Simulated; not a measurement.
# PPdN3: a trial structure relaxed, part 3 of 3

Aim: relax PPdN3 from this start, cubic perovskite type (Pm-3m, No. 221), and see where it ends.

DFT PBE, scalar-relativistic, plane waves, PAW. The steps go on from the part before.

## Step 4: Full relaxation

The input, input.yaml:

```yaml
crystal:
  lattice:
    - [3.8927081483, 0.0, 0.0]
    - [0.0, 3.8927081483, 0.0]
    - [0.0, 0.0, 3.8927081483]
  atoms:
    - { symbol: P, position: [0.0, 0.0, 0.0] }
    - { symbol: Pd, position: [0.5, 0.5, 0.5] }
    - { symbol: "N", position: [0.0, 0.5, 0.5] }
    - { symbol: "N", position: [0.5, 0.0, 0.5] }
    - { symbol: "N", position: [0.5, 0.5, 0.0] }
basis:
  ecutwfc: 420
kpoints:
  mp_grid: { grid: [10, 10, 10] }
hamiltonian:
  xc: pbe
scf:
  occupations: { method: gaussian, width: 0.1 }
output:
  forces: true
  stress: true
  eigenvalues: true
relax:
  adjacent_minimum: "off"
  f_tol: 0.01
  max_steps: 80
  cell: { stress_tol: 0.05 }
```

Run with:

```
> dft run input.yaml --threads 1 --pin off --max-ram 2560MiB --backend cpu --events-out ev --progress --plain --runs-dir out
```

Standard output:

```text
Warning: RAYON_NUM_THREADS=1 ignored (pool sized by the plan → 1); use --threads N
Engine: dft, aarch64-unknown-linux-gnu
Pseudopotentials: kind: paw
Pseudopotential: P, paw, valence charge 5, recommended cutoff 420 eV (normal), P.paw
Pseudopotential: Pd, paw, valence charge 18, recommended cutoff 420 eV (normal), Pd.paw
Pseudopotential: N, paw, valence charge 5, recommended cutoff 420 eV (normal), N.paw
Functional definition: PBE
  parameter kappa = 0.804
  parameter beta = 0.06672455060314922
  exchange = pbe_x(kappa = kappa, mu = beta*pi^2/3)
  correlation = pbe_c(beta = beta)
Crystal: 5 atoms, lattice volume = 58.987 Å³
Basis set: ecut = 420 eV, 1189 PW (Γ), exchange–correlation on 54×54×54 points (8 copies of the dense FFT grid, shifted against one another)
Bands: 24, of which v1, the nominal top of the filled ones, is band 19 counted from 1 (18 counted from 0)
Symmetry: 48 space group operations
Space group: Pm-3m (ITA 221), of the structure as read, at distance tolerance 3.9e-5 Å
k-points: 56 of 1000
Non-local potential: P, projectors of the file, l = 0: 2, l = 1: 2, l = 2: 2
Non-local potential: Pd, projectors of the file, l = 0: 2, l = 1: 2, l = 2: 2, l = 3: 1
Non-local potential: N, projectors of the file, l = 0: 2, l = 1: 2, l = 2: 1
PAW form: soft (Blöchl's): semilocal exchange-correlation on the pseudo side does not see the compensation charge
PAW one-centre angular grid: P, 110 points (default); XC on 64 Gauss nodes
PAW one-centre angular grid: Pd, 590 points (default); XC on 64 Gauss nodes
PAW one-centre angular grid: N, 110 points (default); XC on 64 Gauss nodes
Initial density: superposition of atomic densities (neutral atoms: chi_scale 0, normalization atom), corrected by the library's trained network
Initial wavefunctions: pseudopotential atomic-orbital guess
Functional: x = pbe(κ = 0.804, μ = 0.2195149727645171), c = pbe(β = 0.06672455060314922)
SCF iter   1: F=—  HF=-8868.941093 eV  |F-HF|=—  |Δ(HF+E_count)|=         —  Δρ=1.02e-2  dr2=8.09e-2  ethr=1.77e-3  ⟨swp⟩=6.2  Hψ=6417  notcnv=0
preconditioner: auto → Kerker (q_TF=auto, 2.535 Å⁻¹)  [metal: Δε(μ)=0.017 eV  Ē_g=7.775 eV  σ=0.100 eV  W_gap=0.09  n_scr=18 (ndim 8)  ℏωp=26.5 eV  f_vac=0.000  D(μ)=4.70/eV (n_scr^D=56)]
SCF iter   2: F=—  HF=-8868.934891 eV  |F-HF|=—  |Δ(HF+E_count)|=   6.20e-3  Δρ=5.52e-3  dr2=2.54e-2  ethr=2.13e-4  ⟨swp⟩=1.2  Hψ=1815  notcnv=0
SCF iter   3: F=—  HF=-8868.931839 eV  |F-HF|=—  |Δ(HF+E_count)|=   3.05e-3  Δρ=1.09e-3  dr2=1.44e-3  ethr=6.68e-5  ⟨swp⟩=1.8  Hψ=1491  notcnv=0  defer=1
SCF iter   4: F=—  HF=-8868.931666 eV  |F-HF|=—  |Δ(HF+E_count)|=   1.73e-4  Δρ=3.06e-4  dr2=5.15e-5  ethr=3.79e-6  ⟨swp⟩=1.9  Hψ=1462  notcnv=0  defer=1
SCF iter   5: F=—  HF=-8868.931970 eV  |F-HF|=—  |Δ(HF+E_count)|=   3.05e-4  Δρ=6.60e-5  dr2=2.38e-6  ethr=1.36e-7  ⟨swp⟩=2.0  Hψ=2021  notcnv=0  defer=1
SCF iter   6: F=—  HF=-8868.931971 eV  |F-HF|=—  |Δ(HF+E_count)|=   1.87e-7  Δρ=1.65e-5  dr2=1.41e-7  ethr=6.27e-9  ⟨swp⟩=2.3  Hψ=1946  notcnv=0  defer=1
SCF iter   7: F=-8868.931971 eV  HF=-8868.931971 eV  |F-HF|=1.12e-9  |Δ(HF+E_count)|=   5.68e-8  Δρ=1.95e-6  dr2=1.33e-9  ethr=2.63e-10  ⟨swp⟩=5.9  Hψ=5465  notcnv=0
SCF 1 converged in 7 iterations: F = -8868.931971 eV  dr2 = 1.33e-9
relax step   1: F+E_penalty+E_count = -8868.93197068 eV  Δ(F+E_penalty+E_count) = +0.000e0 eV  max|allowed force component| = 9.435e-29 eV/Å  Δτ_max = 0.0000 Å  P = +0.879 GPa  Ω = 58.987 Å³  (7 SCF iters, dr2 threshold 1.00e-7 eV, accepted)
Crystal: 5 atoms, lattice volume = 59.236 Å³
Initial density: handed on by an earlier stage of this run
Initial wavefunctions: those handed on with the density
iter 1 solved again at ethr=5.15e-6 eV; its pass at ethr=3.10e-3 eV (dr2=1.96e-3 eV) is discarded
SCF iter   1: F=—  HF=-8868.932020 eV  |F-HF|=—  |Δ(HF+E_count)|=         —  Δρ=1.61e-3  dr2=1.97e-3  ethr=5.15e-6  ⟨swp⟩=1.1  Hψ=6258  notcnv=0
preconditioner: auto → Kerker (q_TF=auto, 2.534 Å⁻¹)  [metal: Δε(μ)=0.008 eV  Ē_g=7.778 eV  σ=0.100 eV  W_gap=0.05  n_scr=18 (ndim 8)  ℏωp=26.4 eV  f_vac=0.000  D(μ)=4.70/eV (n_scr^D=56)]
SCF iter   2: F=—  HF=-8868.931784 eV  |F-HF|=—  |Δ(HF+E_count)|=   2.36e-4  Δρ=6.99e-4  dr2=3.91e-4  ethr=5.15e-6  ⟨swp⟩=1.6  Hψ=1380  notcnv=0
SCF iter   3: F=—  HF=-8868.932025 eV  |F-HF|=—  |Δ(HF+E_count)|=   2.41e-4  Δρ=1.13e-4  dr2=8.79e-6  ethr=1.03e-6  ⟨swp⟩=2.1  Hψ=1669  notcnv=0
iter 4 did not close the SCF: its close was put off for the readings that it lacked (scf_convergence_deferred on its scf_iter line)
SCF iter   4: F=-8868.932024 eV  HF=-8868.932024 eV  |F-HF|=1.92e-7  |Δ(HF+E_count)|=   1.32e-6  Δρ=2.29e-5  dr2=4.14e-7  ethr=2.31e-8  ⟨swp⟩=2.3  Hψ=2066  notcnv=0
iter 5 did not close the SCF: its close was put off for the readings that it lacked (scf_convergence_deferred on its scf_iter line)
SCF iter   5: F=-8868.932024 eV  HF=-8868.932024 eV  |F-HF|=2.38e-9  |Δ(HF+E_count)|=   2.77e-8  Δρ=5.08e-6  dr2=1.82e-8  ethr=1.09e-9  ⟨swp⟩=2.3  Hψ=2261  notcnv=0
SCF iter   6: F=-8868.932024 eV  HF=-8868.932024 eV  |F-HF|=1.58e-10  |Δ(HF+E_count)|=   1.70e-9  Δρ=1.18e-6  dr2=8.65e-10  ethr=4.80e-11  ⟨swp⟩=3.0  Hψ=4893  notcnv=0
SCF 2 converged in 6 iterations: F = -8868.932024 eV  dr2 = 8.65e-10
relax step   2: F+E_penalty+E_count = -8868.93202404 eV  Δ(F+E_penalty+E_count) = -5.336e-5 eV  max|allowed force component| = 8.304e-30 eV/Å  Δτ_max = 0.0000 Å  P = +0.178 GPa  Ω = 59.236 Å³  energy of the carried Pulay correction = -7.669e-4 eV  (6 SCF iters, dr2 threshold 5.00e-7 eV, accepted)
Crystal: 5 atoms, lattice volume = 59.300 Å³
iter 1 solved again at ethr=3.42e-7 eV; its pass at ethr=3.10e-3 eV (dr2=1.30e-4 eV) is discarded
SCF iter   1: F=—  HF=-8868.931576 eV  |F-HF|=—  |Δ(HF+E_count)|=         —  Δρ=4.15e-4  dr2=1.30e-4  ethr=3.42e-7  ⟨swp⟩=1.1  Hψ=6236  notcnv=0
preconditioner: auto → Kerker (q_TF=auto, 2.533 Å⁻¹)  [metal: Δε(μ)=0.006 eV  Ē_g=7.768 eV  σ=0.100 eV  W_gap=0.03  n_scr=18 (ndim 8)  ℏωp=26.4 eV  f_vac=0.000  D(μ)=4.72/eV (n_scr^D=56)]
SCF iter   2: F=—  HF=-8868.931563 eV  |F-HF|=—  |Δ(HF+E_count)|=   1.32e-5  Δρ=1.80e-4  dr2=2.60e-5  ethr=3.41e-7  ⟨swp⟩=1.6  Hψ=1379  notcnv=0
SCF iter   3: F=—  HF=-8868.931864 eV  |F-HF|=—  |Δ(HF+E_count)|=   3.02e-4  Δρ=2.69e-5  dr2=4.54e-7  ethr=6.84e-8  ⟨swp⟩=2.1  Hψ=1876  notcnv=0
iter 4 did not close the SCF: its close was put off for the readings that it lacked (scf_convergence_deferred on its scf_iter line)
SCF iter   4: F=-8868.931864 eV  HF=-8868.931864 eV  |F-HF|=1.93e-8  |Δ(HF+E_count)|=   6.76e-8  Δρ=6.28e-6  dr2=3.56e-8  ethr=1.19e-9  ⟨swp⟩=2.1  Hψ=2102  notcnv=0
iter 5 did not close the SCF: its close was put off for the readings that it lacked (scf_convergence_deferred on its scf_iter line)
SCF iter   5: F=-8868.931864 eV  HF=-8868.931864 eV  |F-HF|=1.40e-10  |Δ(HF+E_count)|=   4.41e-9  Δρ=1.38e-6  dr2=1.33e-9  ethr=9.37e-11  ⟨swp⟩=2.1  Hψ=2202  notcnv=0
SCF iter   6: F=-8868.931864 eV  HF=-8868.931864 eV  |F-HF|=2.00e-11  |Δ(HF+E_count)|=  1.22e-10  Δρ=3.04e-7  dr2=5.94e-11  ethr=3.49e-12  ⟨swp⟩=2.4  Hψ=4696  notcnv=0
SCF 3 converged in 6 iterations: F = -8868.931864 eV  dr2 = 5.94e-11
relax step   3: F+E_penalty+E_count = -8868.93186441 eV  Δ(F+E_penalty+E_count) = +1.596e-4 eV  max|allowed force component| = 2.314e-29 eV/Å  Δτ_max = 0.0000 Å  P = +0.002 GPa  Ω = 59.300 Å³  energy of the carried Pulay correction = -9.622e-4 eV  (6 SCF iters, dr2 threshold 7.92e-8 eV, accepted)
Initial wavefunctions: pseudopotential atomic-orbital guess (no wavefunctions were taken with the density)
iter 1 solved again at ethr=8.85e-8 eV; its pass at ethr=3.10e-3 eV (dr2=3.36e-5 eV) is discarded
SCF iter   1: F=—  HF=-8868.932572 eV  |F-HF|=—  |Δ(HF+E_count)|=         —  Δρ=3.09e-5  dr2=1.04e-7  ethr=8.85e-8  ⟨swp⟩=3.3  Hψ=10021  notcnv=0
preconditioner: auto → Kerker (q_TF=auto, 2.533 Å⁻¹)  [metal: Δε(μ)=0.004 eV  Ē_g=7.767 eV  σ=0.100 eV  W_gap=0.02  n_scr=18 (ndim 8)  ℏωp=26.4 eV  f_vac=0.000  D(μ)=4.73/eV (n_scr^D=56)]
SCF iter   2: F=—  HF=-8868.932884 eV  |F-HF|=—  |Δ(HF+E_count)|=   3.12e-4  Δρ=1.71e-5  dr2=3.98e-8  ethr=2.74e-10  ⟨swp⟩=3.0  Hψ=2751  notcnv=0
SCF iter   3: F=—  HF=-8868.932884 eV  |F-HF|=—  |Δ(HF+E_count)|=   5.34e-8  Δρ=5.15e-6  dr2=2.30e-9  ethr=1.05e-10  ⟨swp⟩=2.0  Hψ=2192  notcnv=0
SCF iter   4: F=—  HF=-8868.932884 eV  |F-HF|=—  |Δ(HF+E_count)|=   7.98e-9  Δρ=8.26e-7  dr2=1.59e-10  ethr=6.06e-12  ⟨swp⟩=2.0  Hψ=2213  notcnv=0
iter 5 did not close the SCF: its close was put off for the readings that it lacked (scf_convergence_deferred on its scf_iter line)
SCF iter   5: F=-8868.932884 eV  HF=-8868.932884 eV  |F-HF|=1.82e-11  |Δ(HF+E_count)|=  1.20e-10  Δρ=2.41e-7  dr2=3.13e-11  ethr=1.00e-12  ⟨swp⟩=2.0  Hψ=2020  notcnv=0
SCF iter   6: F=-8868.932884 eV  HF=-8868.932884 eV  |F-HF|=3.64e-12  |Δ(HF+E_count)|=    0.00e0  Δρ=1.16e-7  dr2=5.10e-12  ethr=1.00e-12  ⟨swp⟩=4.3  Hψ=5072  notcnv=0
SCF 4 converged in 6 iterations: F = -8868.932884 eV  dr2 = 5.10e-12
relax step   4: F+E_penalty+E_count = -8868.93288416 eV  Δ(F+E_penalty+E_count) = -1.020e-3 eV  max|allowed force component| = 9.803e-29 eV/Å  Δτ_max = 0.0000 Å  P = +0.024 GPa  Ω = 59.300 Å³  stress off target by 2.44e-2 GPa  SCF on the basis re-selected at this cell (its energy is not comparable with the rows above)  (6 SCF iters)
basis re-selected at this cell: Δ(F+E_penalty+E_count) = -1.020e-3 eV, ΔP = +0.023 GPa vs the last step (what re-selecting the basis moved, of the pressure what is left beyond the Pulay correction that the steps carried, after the strain that the cell walked since its last selection, with what the two solves' SCF thresholds leave and, on support functions, any second-order correction that the steps lacked; it is no measure of the basis error at this ecutwfc). This SCF's stress stands 2.44e-2 GPa from its target on what of the cell is left free (relax.cell.stress_tol is 5.00e-2 GPa) and its largest allowed force component is 9.80e-29 eV/Å (relax.f_tol is 1.00e-2 eV/Å): within both
SCF converged after 6 iterations
Free energy (F): -8868.932884 eV
Harris-Foulkes:  -8868.932884 eV  (|F-HF|=3.64e-12)
Internal energy: -8868.909226 eV  (E = F + TS)
E sigma→0 (E₀):  -8868.921055 eV
Entropy (-TS):   -0.023658 eV (-4.732 meV/atom)
Fermi energy:    9.944566 eV
--- Per-component energies (eV) ---
  E_band       = -294.440911
  E_kinetic    = 946.278587
  E_local      = -3648.151807  (includes V_loc(G=0)·N_el)
  E_nonlocal   = 387.269006
  E_hartree    = 1447.117250
  E_xc         = -401.303688
  E_vxc        = -489.697683  (∫ρ·V_xc dr)
  E_paw        = -4694.174948  (= ΣΔE_a)
  E_vpaw       = -384.374033  (= ΣTr[D̂ρ^β])
  E_aug_tail   = 0.000605  (compensation charges beyond the density's cutoff)
  E_ewald      = -2905.944231
  E_smearing   = -0.023658  (= −TS)
  E_closure    = 0.000000  (closes the sum)
  Σ components = -8868.932884   (vs F -8868.932884, Δ=0.00e0)
--- Forces (eV/Å), atoms counted from 1 ---
  atom   1  P      0.00000000    -0.00000000    -0.00000000
  atom   2  Pd     0.00000000     0.00000000    -0.00000000
  atom   3  N      0.00000000    -0.00000000     0.00000000
  atom   4  N      0.00000000     0.00000000    -0.00000000
  atom   5  N      0.00000000    -0.00000000     0.00000000
  max |Σ_I F_I| component: 9.89e-29 eV/Å
--- Stress (GPa, compression-positive) ---
        0.024415       0.000000      -0.000000
        0.000000       0.024415      -0.000000
       -0.000000      -0.000000       0.024415
  P = ⅓ Tr σ = 0.0244 GPa (0.244 kbar)
--- Band table (eV; the first three rows and the last of 56) ---
  k-point 0: bands = ["-76.9210", "-42.5994", "-42.5994", "-42.5994", "-6.1115", "-4.0462", "-4.0462", "1.7147", "5.2300", "5.2300", "5.2300", "5.5471", "5.5471", "5.5471", "8.5982", "8.5982", "8.9488", "8.9488", "8.9488", "9.0647", "9.0647", "9.0647", "12.9357", "12.9357"]
  k-point 1: bands = ["-76.9210", "-42.5997", "-42.5994", "-42.5994", "-6.0440", "-4.0405", "-4.0241", "1.5872", "5.0182", "5.0182", "5.0596", "5.5498", "5.7388", "5.7388", "7.8565", "8.5950", "8.9598", "8.9598", "8.9900", "9.1386", "9.1386", "9.9773", "12.7280", "12.8302"]
  k-point 2: bands = ["-76.9210", "-42.6004", "-42.5993", "-42.5993", "-5.8540", "-4.0258", "-3.9737", "1.3021", "4.3906", "4.7151", "4.7151", "5.5570", "6.0012", "6.0012", "7.6916", "8.5769", "8.8141", "8.9944", "8.9944", "9.3046", "9.3046", "11.0191", "12.2647", "12.5861"]
  k-point 55: bands = ["-76.9209", "-42.6015", "-42.6015", "-42.6015", "-3.3302", "-3.3302", "-3.3302", "1.0068", "2.0303", "2.0303", "2.6652", "2.6652", "2.6652", "3.2910", "8.2596", "8.2596", "8.2596", "10.5361", "10.5361", "10.5361", "13.6964", "13.6964", "13.6964", "15.9120"]
--- Relaxed structure (3 steps of the walk, 3 accepted, 1 SCFs on fresh bases) ---
  F+E_penalty+E_count = -8868.93288416 eV   max|allowed force component| = 9.803e-29 eV/Å   (the final SCF, on the basis selected at the relaxed cell)
  cell:  # Å, volume = 59.2999 Å³
    - [3.8995803697500007, 1.6049416203226965e-35, 1.6049416203226965e-35]
    - [1.6049416203226965e-35, 3.8995803697500007, 1.6049416203226965e-35]
    - [0.0, 1.6049416203226965e-35, 3.8995803697500007]
  atoms:
    - { symbol: P, position: [1.940682445657419e-37, 3.824996516074735e-38, 3.059997215627137e-38] }
    - { symbol: Pd, position: [0.5000000000000001, 0.5000000000000001, 0.5000000000000001] }
    - { symbol: N, position: [-2.737892237980581e-38, 0.5000000000000001, 0.5000000000000001] }
    - { symbol: N, position: [0.5000000000000001, -2.415787269061721e-38, 0.5000000000000001] }
    - { symbol: N, position: [0.5000000000000001, 0.5000000000000001, -5.6368369669778365e-39] }
```

Run time: 19 s. Hardware: 1 thread of Arm Neoverse V2, shared host; peak memory 0.36 GiB.

Relaxation path:

```
step  energy from step 1 (eV/cell)  largest force component (eV/Å)  pressure (GPa)  volume (Å³)
   1                        0.0000                          0.0000            0.88        58.99
   2                       -0.0001                          0.0000            0.18        59.24
   3                        0.0001                          0.0000            0.00        59.30
   4                       -0.0009                          0.0000            0.02        59.30
```

Step 1 is the start. Step 4 repeats the geometry before it on a plane-wave basis chosen anew for that cell, so its energy need not be comparable with the rows above.

|  | before | after | change |
| --- | --- | --- | --- |
| a (Å) | 3.893 | 3.900 | +0.2 % |
| b (Å) | 3.893 | 3.900 | +0.2 % |
| c (Å) | 3.893 | 3.900 | +0.2 % |
| volume (Å³/atom) | 11.80 | 11.86 | +0.5 % |
| shortest distance (Å) | 1.946 | 1.950 | +0.2 % |
| space group (0.01 Å) | Pm-3m | Pm-3m | same |

The run keeps the 48 symmetry operations of the start, so it could not have lowered the symmetry.

## Step 5: Changed: xc_grid 4, xc rpbe, ecutwfc left out

The input, input.yaml:

```yaml
crystal:
  lattice:
    - [3.8995803698, 0.0, 0.0]
    - [0.0, 3.8995803698, 0.0]
    - [0.0, 0.0, 3.8995803698]
  atoms:
    - { symbol: P, position: [0.0, 0.0, 0.0] }
    - { symbol: Pd, position: [0.5, 0.5, 0.5] }
    - { symbol: "N", position: [0.0, 0.5, 0.5] }
    - { symbol: "N", position: [0.5, 0.0, 0.5] }
    - { symbol: "N", position: [0.5, 0.5, 0.0] }
basis:
  xc_grid: 4
kpoints:
  mp_grid: { grid: [10, 10, 10] }
hamiltonian:
  xc: rpbe
scf:
  occupations: { method: gaussian, width: 0.1 }
output:
  forces: true
  eigenvalues: true
  stress: true
```

Run with:

```
> dft run input.yaml --threads 1 --pin off --max-ram 2560MiB --backend cpu --events-out ev --progress --plain --runs-dir out
```

Standard output, shortened:

```text
Warning: RAYON_NUM_THREADS=1 ignored (pool sized by the plan → 1); use --threads N
[...]
[... 4 set-up lines as earlier in the session ...]
Functional definition: RPBE
[...]
Crystal: 5 atoms, lattice volume = 59.300 Å³
[...]
  atom   2  Pd     0.00000000    -0.00000000     0.00000000
  atom   3  N      0.00000000    -0.00000000     0.00000000
  atom   4  N      0.00000000    -0.00000000     0.00000000
  atom   5  N     -0.00000000     0.00000000     0.00000000
[...]
--- Stress (GPa, compression-positive) ---
        3.670709       0.000000       0.000000
        0.000000       3.670709       0.000000
        0.000000       0.000000       3.670709
  P = ⅓ Tr σ = 3.6707 GPa (36.707 kbar)
--- Band table (eV; the first three rows and the last of 56) ---
[... band rows left out ...]
[...]
```

Run time: 4.7 s. Hardware: 1 thread of Arm Neoverse V2, shared host; peak memory 0.4 GiB.

| run | ending | energy change | pressure (GPa) | gap (eV) | force (eV/Å) | cycles | time |
| --- | --- | --- | --- | --- | --- | --- | --- |
| step 4 | converged | - | 0.0 | 0.00 | 0.00 | - | 19 s |
| variant | converged | not comparable | 3.7 | 0.00 | 0.00 | 7 | 4.7 s |

After a change of functional the difference of the totals has no physical meaning; the pressure goes from 0.0 to 3.7 GPa. The numerical grids changed too.

## Step 6: Results

What follows sums up all 3 parts. Changes of volume or cell count from the first structure of part 1.

Formation energies count from the elements, computed with the same settings in runs not shown here.

| quantity | value |
| --- | --- |
| cell | a = 3.900 Å, b = 3.900 Å, c = 3.900 Å, α = 90.00°, β = 90.00°, γ = 90.00° |
| space group | Pm-3m (No. 221) |
| volume | 11.86 Å³/atom |
| gap on the mesh | none (metal) |
| formation energy from the elements | +2.329 eV/atom |

The space group stayed Pm-3m, and from the first guess the volume went from 9.98 to 11.86 Å³/atom. The formation energy of +2.33 eV/atom is positive, so the elements lie lower than this structure; another structure of the compound can lie lower.
